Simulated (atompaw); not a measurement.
# Zn: variants of one PAW (atompaw) potential

Aim: generate and test one potential in full, then change one design choice at a time and see what happens to hardness, ghosts and scattering.

Method: atompaw 4.2.0.5, PBEsol, scalar-relativistic.

12 further runs of the same task are left out: 6 that didn't finish, 6 set aside as unsound or not needed.

## (1) Starting point

The settings as typed:

```
element                 : zinc (Zn, Z = 30)
type                    : PAW
frozen core             : [Ar]
valence charge          : 12
reference configuration : 3d10 4s1.5 4p0 (charge +0.5)
partial waves           : 4s (bound): rc 2.80 bohr; 4s channel at 3.6 Ry: rc 2.80 bohr; 4p (bound, empty): rc 2.80 bohr; 4p channel at 0.05 Ry: rc 2.80 bohr; 3d (bound): rc 1.40 bohr; 3d channel at 0.75 Ry: rc 1.40 bohr
local potential         : troulliermartins scheme with l = 3 at 0 Ry, radius 2.55 bohr
core correction         : smooth core density matched at 1.50 bohr
augmentation charge     : sinc compensation charge, radius 2.40 bohr; PAW radius 2.80 bohr; waves and projectors: custom rrkj gramschmidtortho
```

## (2) Generation of the first potential

Contents of Zn.input:

```
Zn 30
GGA-PBESOL scalarrelativistic loggrid 1500 logderivrange -3 5 201
4 4 3 0 0 0
4 0 1.5
4 1 0
0 0 0
c
c
c
v
c
c
v
v
2
2.80 2.40 2.55 1.50
y
3.6
n
y
0.05
n
y
0.75
n
custom rrkj gramschmidtortho sinc
3 0 troulliermartins
2.80
2.80
2.80
2.80
1.40
1.40
PWSCFOUT
UPFDX 0.0125d0 UPFXMIN -7.d0 UPFZMESH 30.d0
END
```

On the command line:

```console
$ atompaw < Zn.input > Zn.log
```

The output, the file Zn (summary file):

```text
 Completed calculations for Zn (AE)

 Exchange-correlation type: GGA, Perdew-Burke-Ernzerhof modified (PBEsol)

 Radial integration grid is logarithmic 
 r0 =   2.7940573E-04 h =   8.3821719E-03   n =      1500 rmax =   8.0000000E+01

 Scalar relativistic calculation

 AEatom converged in  33 iterations
   nz     =  30.00
   delta  =       4.029567421918E-17

 All Electron Orbital energies:         
  n  l      occupancy      energy
  1  0      2.0000000E+00 -6.9984514E+02
  2  0      2.0000000E+00 -8.5392576E+01
  3  0      2.0000000E+00 -9.8154267E+00
  4  0      1.5000000E+00 -7.2441289E-01
  2  1      6.0000000E+00 -7.4088069E+01
  3  1      6.0000000E+00 -6.4594824E+00
  4  1      0.0000000E+00 -3.0878539E-01
  3  2      1.0000000E+01 -1.0858963E+00

 Total energy
   Total                    :    -3588.91139707979028

 ---
 Completed calculations for Zn (SC)

 Exchange-correlation type: GGA, Perdew-Burke-Ernzerhof modified (PBEsol)

 Radial integration grid is logarithmic 
 r0 =   2.7940573E-04 h =   8.3821719E-03   n =      1500 rmax =   8.0000000E+01

 Scalar relativistic calculation

 SCatom converged in   1 iterations
   nz     =  30.00
   delta  =       9.069157064190E-17

 Valence Electron Orbital energies:         
  n  l      occupancy      energy
   4  0      1.5000000E+00 -7.2441289E-01
   4  1      0.0000000E+00 -3.0878539E-01
   3  2      1.0000000E+01 -1.0858963E+00

 Total energy
   Total                    :    -3588.91139707971524
   Valence                  :     -240.65016281065644

 PAW parameters: 
       lmax =            2
         rc =    2.8219962404397023     
        irc =         1101
   rc_shape =    2.4064825555216163     
    rc_vloc =    2.5519250114913818     
    rc_core =    1.5048526384246299     
   Vloc: Norm-conserving Troullier-Martins with l= 3;e=   0.0000E+00
   Projector type: RRKJ pseudization + Gram-Schmidt ortho.
   Sinc^2 compensation charge shape zeroed at   2.4065E+00

 Number of basis functions     6
 No.   n  nodes  l      Energy         Cp coeff         Occ
  1    4    3    0   -0.7244129E+00  0.1000000E+01  0.1500000E+01
  2  999    4    0    0.3600000E+01  0.9935626E-01  0.0000000E+00
  3    4    2    1   -0.3087854E+00  0.1000000E+01  0.0000000E+00
  4  999    3    1    0.5000000E-01  0.3699390E-02  0.0000000E+00
  5    3    0    2   -0.1085896E+01  0.1000000E+01  0.1000000E+02
  6  999    1    2    0.7500000E+00  0.3193449E+00  0.0000000E+00

 Eigenvalues of overlap operator (in the basis of projectors):
    1        2.58996680E-02
    2        1.19082195E-01
    3        4.25432831E-01
    4        3.30966616E+00
    5        5.19317892E+00
    6        1.45197520E+01

 Orbital leakage outside PAW augmentation regions
   orb  is_core?  %out_of_sphere
   1 0    T           0.00
   2 0    T           0.00
   3 0    T           0.00
   4 0    F          31.80
   2 1    T           0.00
   3 1    T           0.00
   4 1    F          62.88
   3 2    F           0.89

 Summary of PAW energies
   Total valence energy     :   -240.65016448605650
   Smooth energy            :     27.32878436955004
   One center               :   -267.97894885560652
   Smooth kinetic           :     41.75107655875539
   Vloc energy              :     -6.22748448650151
   Smooth exch-corr         :     -9.10381577703319
   One-center xc            :   -130.82738244619668
```

Run time: 3.1 s. Hardware: 1 thread, shared host.

All-electron and pseudo partial waves u(r) = r·R(r), from the program's wave files:

| r (bohr) | 3d AE | 3d PS | 4p AE | 4p PS |
| --- | --- | --- | --- | --- |
| 0.108 | 0.1445 | 0.0044 | 0.1173 | 0.0033 |
| 0.215 | 0.4963 | 0.0328 | 0.0384 | 0.0130 |
| 0.323 | 0.8011 | 0.1015 | -0.0991 | 0.0291 |
| 0.431 | 0.9749 | 0.2124 | -0.1824 | 0.0508 |
| 0.538 | 1.0349 | 0.3510 | -0.1990 | 0.0774 |
| 0.646 | 1.0220 | 0.4963 | -0.1679 | 0.1084 |
| 0.754 | 0.9688 | 0.6204 | -0.1095 | 0.1429 |
| 0.862 | 0.8971 | 0.7021 | -0.0387 | 0.1798 |
| 0.969 | 0.8203 | 0.7320 | 0.0348 | 0.2179 |
| 1.077 | 0.7435 | 0.7151 | 0.1071 | 0.2567 |
| 1.185 | 0.6708 | 0.6659 | 0.1749 | 0.2952 |
| 1.292 | 0.6040 | 0.6040 | 0.2363 | 0.3321 |
| 1.400 | 0.5426 | 0.5426 | 0.2919 | 0.3674 |
| 1.508 | 0.4871 | 0.4871 | 0.3411 | 0.4002 |
| 1.615 | 0.4376 | 0.4376 | 0.3838 | 0.4298 |
| 1.723 | 0.3928 | 0.3928 | 0.4211 | 0.4564 |
| 1.831 | 0.3526 | 0.3526 | 0.4529 | 0.4796 |
| 1.938 | 0.3170 | 0.3170 | 0.4795 | 0.4993 |
| 2.046 | 0.2848 | 0.2848 | 0.5018 | 0.5158 |
| 2.154 | 0.2559 | 0.2559 | 0.5198 | 0.5293 |
| 2.262 | 0.2300 | 0.2300 | 0.5339 | 0.5399 |
| 2.369 | 0.2069 | 0.2069 | 0.5443 | 0.5477 |
| 2.477 | 0.1860 | 0.1860 | 0.5517 | 0.5533 |
| 2.585 | 0.1672 | 0.1672 | 0.5562 | 0.5567 |
| 2.692 | 0.1505 | 0.1505 | 0.5580 | 0.5581 |
| 2.800 | 0.1353 | 0.1353 | 0.5575 | 0.5575 |

## (3) Logarithmic derivatives

Taken from the files of the generation run. The phase is arctan(r·u′/u) with u = r·R, unwrapped, with energies in Ry. A pole is an energy at which the radial function vanishes at the test radius. The pseudo phase is shifted by a multiple of π to meet the all-electron one at the reference energy. Levels narrower than the energy grid can be missing from the poles. The last column is the largest difference on the grid between −1 and +1 Ry.

| channel | radius (bohr) | reference (Ry) | poles AE | poles PS | window around the reference with phases within 0.05 rad (Ry) | largest difference near zero (rad) |
| --- | --- | --- | --- | --- | --- | --- |
| s | 2.82 | -0.72 | 0.18 | 0.17 | the whole range | 0.004 |
| p | 2.82 | -0.31 | 1.14 | 1.13 | below 2.9 | 0.000 |
| d | 2.82 | -1.09 | -1.04, 2.89 | -1.04, 2.88 | the whole range | 0.000 |

Phases (rad) along the scan:

| E (Ry) | s AE | s PS | d AE | d PS |
| --- | --- | --- | --- | --- |
| -3.00 | 1.318 | 1.316 | 1.365 | 1.365 |
| -2.52 | 1.277 | 1.275 | 1.345 | 1.345 |
| -2.04 | 1.207 | 1.205 | 1.317 | 1.317 |
| -1.56 | 1.053 | 1.050 | 1.267 | 1.267 |
| -1.08 | 0.448 | 0.444 | -1.320 | -1.320 |
| -0.60 | -1.085 | -1.085 | -1.893 | -1.893 |
| -0.12 | -1.475 | -1.477 | -2.022 | -2.022 |
| 0.36 | -1.610 | -1.614 | -2.288 | -2.288 |
| 0.84 | -1.697 | -1.702 | -3.112 | -3.112 |
| 1.32 | -1.782 | -1.788 | -4.131 | -4.131 |
| 1.80 | -1.900 | -1.909 | -4.472 | -4.472 |
| 2.28 | -2.139 | -2.156 | -4.613 | -4.613 |
| 2.76 | -2.874 | -2.900 | -4.695 | -4.695 |
| 3.24 | -3.977 | -3.980 | -4.757 | -4.757 |
| 3.72 | -4.361 | -4.361 | -4.815 | -4.816 |
| 4.20 | -4.507 | -4.509 | -4.885 | -4.888 |
| 4.68 | -4.584 | -4.589 | -4.994 | -5.006 |

## (4) Cutoff and ghost test in a Bessel basis

A separate test, outside the generator: the pseudo-atom's Hamiltonian at the reference potential is diagonalised in spherical Bessel functions j_l(qr) that vanish at 20 bohr, with q² up to the cutoff.

All-electron valence levels (Ry): 4s -0.7244, 4p -0.3088, 3d -1.0859. The lowest levels of each channel (Ry) by cutoff; the last column sums, over occupied levels, occupation times the distance from the level at 400 Ry. A positive value at high cutoff is not a bound level.

| cutoff (Ry) | s #1 | p #1 | d #1 | f #1 | Σ f·Δε (mRy) |
| --- | --- | --- | --- | --- | --- |
| 8 | -0.7244 | -0.3086 | -0.0517 | 0.0371 | 10342.3 |
| 12 | -0.7244 | -0.3088 | -0.1968 | 0.0371 | 8891.2 |
| 18 | -0.7244 | -0.3088 | -0.6631 | 0.0371 | 4228.2 |
| 25 | -0.7244 | -0.3088 | -0.9096 | 0.0371 | 1762.5 |
| 35 | -0.7244 | -0.3088 | -1.0515 | 0.0371 | 344.2 |
| 50 | -0.7244 | -0.3088 | -1.0841 | 0.0371 | 17.6 |
| 55 | -0.7244 | -0.3088 | -1.0850 | 0.0371 | 9.1 |
| 60 | -0.7244 | -0.3088 | -1.0851 | 0.0371 | 7.4 |
| 80 | -0.7244 | -0.3088 | -1.0855 | 0.0371 | 3.5 |
| 100 | -0.7244 | -0.3088 | -1.0858 | 0.0371 | 0.9 |
| 120 | -0.7244 | -0.3088 | -1.0858 | 0.0371 | 0.6 |
| 400 | -0.7244 | -0.3088 | -1.0859 | 0.0371 | 0.0 |

The sum stays within 10 mRy from 55 Ry and within 1 mRy from 100 Ry. The sum leaves out empty levels, which can need more. Ghost test: no level below the all-electron spectrum of its channel (s, p, d, f tested).

## (5) Now with waves 4s channel at 3.6 Ry: rc 2.36 bohr

Edit Zn.input of step 2 so:

```diff
@@ -28,3 +28,3 @@
 2.80
-2.80
+2.36
 2.80
```

On the command line:

```console
$ atompaw < Zn.input > Zn.log
```

The output, the file Zn (summary file):

```text
 Completed calculations for Zn (AE)

 Exchange-correlation type: GGA, Perdew-Burke-Ernzerhof modified (PBEsol)

 Radial integration grid is logarithmic 
 r0 =   2.7940573E-04 h =   8.3821719E-03   n =      1500 rmax =   8.0000000E+01

 Scalar relativistic calculation

 AEatom converged in  33 iterations
   nz     =  30.00
   delta  =       4.029567421918E-17

[... all-electron levels as in step 2 ...]

 Total energy
   Total                    :    -3588.91139707979028

 ---
 Completed calculations for Zn (SC)

 Exchange-correlation type: GGA, Perdew-Burke-Ernzerhof modified (PBEsol)

 Radial integration grid is logarithmic 
 r0 =   2.7940573E-04 h =   8.3821719E-03   n =      1500 rmax =   8.0000000E+01

 Scalar relativistic calculation

 SCatom converged in   1 iterations
   nz     =  30.00
   delta  =       9.069157064190E-17

 Valence Electron Orbital energies:         
  n  l      occupancy      energy
   4  0      1.5000000E+00 -7.2441289E-01
   4  1      0.0000000E+00 -3.0878539E-01
   3  2      1.0000000E+01 -1.0858963E+00

 Total energy
   Total                    :    -3588.91139707971524
   Valence                  :     -240.65016281065644

 PAW parameters: 
       lmax =            2
         rc =    2.8219962404397023     
        irc =         1101
   rc_shape =    2.4064825555216163     
    rc_vloc =    2.5519250114913818     
    rc_core =    1.5048526384246299     
   Vloc: Norm-conserving Troullier-Martins with l= 3;e=   0.0000E+00
   Projector type: RRKJ pseudization + Gram-Schmidt ortho.
   Sinc^2 compensation charge shape zeroed at   2.4065E+00

 Number of basis functions     6
 No.   n  nodes  l      Energy         Cp coeff         Occ
  1    4    3    0   -0.7244129E+00  0.1000000E+01  0.1500000E+01
  2  999    4    0    0.3600000E+01  0.2339089E+00  0.0000000E+00
  3    4    2    1   -0.3087854E+00  0.1000000E+01  0.0000000E+00
  4  999    3    1    0.5000000E-01  0.3699390E-02  0.0000000E+00
  5    3    0    2   -0.1085896E+01  0.1000000E+01  0.1000000E+02
  6  999    1    2    0.7500000E+00  0.3193449E+00  0.0000000E+00

 Eigenvalues of overlap operator (in the basis of projectors):
    1        1.19082195E-01
    2        5.98963188E-01
    3        3.30966616E+00
    4        4.17962816E+00
    5        5.19317892E+00
    6        1.45197520E+01

 Orbital leakage outside PAW augmentation regions
   orb  is_core?  %out_of_sphere
   1 0    T           0.00
   2 0    T           0.00
   3 0    T           0.00
   4 0    F          31.80
   2 1    T           0.00
   3 1    T           0.00
   4 1    F          62.88
   3 2    F           0.89

 Summary of PAW energies
   Total valence energy     :   -240.65016448605650
   Smooth energy            :     27.32878436955004
   One center               :   -267.97894885560652
   Smooth kinetic           :     41.75107655875539
   Vloc energy              :     -6.22748448650151
   Smooth exch-corr         :     -9.10381577703319
   One-center xc            :   -130.82738244619668
```

Run time: 3 s. Hardware: 1 thread, shared host.

With this change the loose cutoff stays at 55 Ry and there is no bound ghost.

## (6) Variant: waves 4s channel at 3.6 Ry: rc 2.60 bohr

Edit Zn.input of step 5 so:

```diff
@@ -28,3 +28,3 @@
 2.80
-2.36
+2.60
 2.80
```

On the command line:

```console
$ atompaw < Zn.input > Zn.log
```

The output, the file Zn (summary file):

```text
 Completed calculations for Zn (AE)

 Exchange-correlation type: GGA, Perdew-Burke-Ernzerhof modified (PBEsol)

 Radial integration grid is logarithmic 
 r0 =   2.7940573E-04 h =   8.3821719E-03   n =      1500 rmax =   8.0000000E+01

 Scalar relativistic calculation

 AEatom converged in  33 iterations
   nz     =  30.00
   delta  =       4.029567421918E-17

[... all-electron levels as in step 2 ...]

 Total energy
   Total                    :    -3588.91139707979028

 ---
 Completed calculations for Zn (SC)

 Exchange-correlation type: GGA, Perdew-Burke-Ernzerhof modified (PBEsol)

 Radial integration grid is logarithmic 
 r0 =   2.7940573E-04 h =   8.3821719E-03   n =      1500 rmax =   8.0000000E+01

 Scalar relativistic calculation

 SCatom converged in   1 iterations
   nz     =  30.00
   delta  =       9.069157064190E-17

 Valence Electron Orbital energies:         
  n  l      occupancy      energy
   4  0      1.5000000E+00 -7.2441289E-01
   4  1      0.0000000E+00 -3.0878539E-01
   3  2      1.0000000E+01 -1.0858963E+00

 Total energy
   Total                    :    -3588.91139707971524
   Valence                  :     -240.65016281065644

 PAW parameters: 
       lmax =            2
         rc =    2.8219962404397023     
        irc =         1101
   rc_shape =    2.4064825555216163     
    rc_vloc =    2.5519250114913818     
    rc_core =    1.5048526384246299     
   Vloc: Norm-conserving Troullier-Martins with l= 3;e=   0.0000E+00
   Projector type: RRKJ pseudization + Gram-Schmidt ortho.
   Sinc^2 compensation charge shape zeroed at   2.4065E+00

 Number of basis functions     6
 No.   n  nodes  l      Energy         Cp coeff         Occ
  1    4    3    0   -0.7244129E+00  0.1000000E+01  0.1500000E+01
  2  999    4    0    0.3600000E+01  0.1187611E+00  0.0000000E+00
  3    4    2    1   -0.3087854E+00  0.1000000E+01  0.0000000E+00
  4  999    3    1    0.5000000E-01  0.3699390E-02  0.0000000E+00
  5    3    0    2   -0.1085896E+01  0.1000000E+01  0.1000000E+02
  6  999    1    2    0.7500000E+00  0.3193449E+00  0.0000000E+00

 Eigenvalues of overlap operator (in the basis of projectors):
    1        3.73659183E-02
    2        1.19082195E-01
    3        4.72913392E-01
    4        3.30966616E+00
    5        5.19317892E+00
    6        1.45197520E+01

 Orbital leakage outside PAW augmentation regions
   orb  is_core?  %out_of_sphere
   1 0    T           0.00
   2 0    T           0.00
   3 0    T           0.00
   4 0    F          31.80
   2 1    T           0.00
   3 1    T           0.00
   4 1    F          62.88
   3 2    F           0.89

 Summary of PAW energies
   Total valence energy     :   -240.65008481803721
   Smooth energy            :     27.32883551610844
   One center               :   -267.97892033414564
   Smooth kinetic           :     41.75107655875539
   Vloc energy              :     -6.22743333994310
   Smooth exch-corr         :     -9.10381577703319
   One-center xc            :   -130.82738244619668
```

It took 3.3 s on 1 thread, shared host.

With this change the loose cutoff stays at 55 Ry and there is no bound ghost.

## (7) Results

Cutoffs, loose and tight: the cutoffs (Ry, on a coarse ladder) from which the occupation-weighted sum of valence levels, in a spherical-Bessel basis at the reference potential, stays within 10 and 1 mRy of its value at 400 Ry; empty and scattering waves don't count. The number of plane waves in a given cell goes as the cutoff to the power 3/2; it is given for the loose cutoff, relative to the first potential. The phase difference is the largest within 1 Ry of zero, over the channels with partial waves.

```csv
change,outcome,"cutoff, loose","cutoff, tight","plane waves, relative",bound ghosts,phase difference near zero (rad),lowest overlap eigenvalue (Bessel basis)
first potential,generated,55 Ry,100 Ry,1.00,none,0.004,0.111
waves 4s channel at 3.6 Ry: rc 2.36 bohr,generated,55 Ry,100 Ry,1.00,none,0.002,0.343
waves 4s channel at 3.6 Ry: rc 2.60 bohr,generated,55 Ry,100 Ry,1.00,none,0.005,0.160
```

The first potential by itself. The potential is of middling hardness: the looser tolerance needs 55 Ry. The slowest occupied level is 3d: taken alone it needs 55 Ry to come within 1 mRy, against 6 Ry or less for 4s. No bound ghost shows below the valence levels. Near zero energy the phases of the channels with partial waves agree within 0.004 rad.
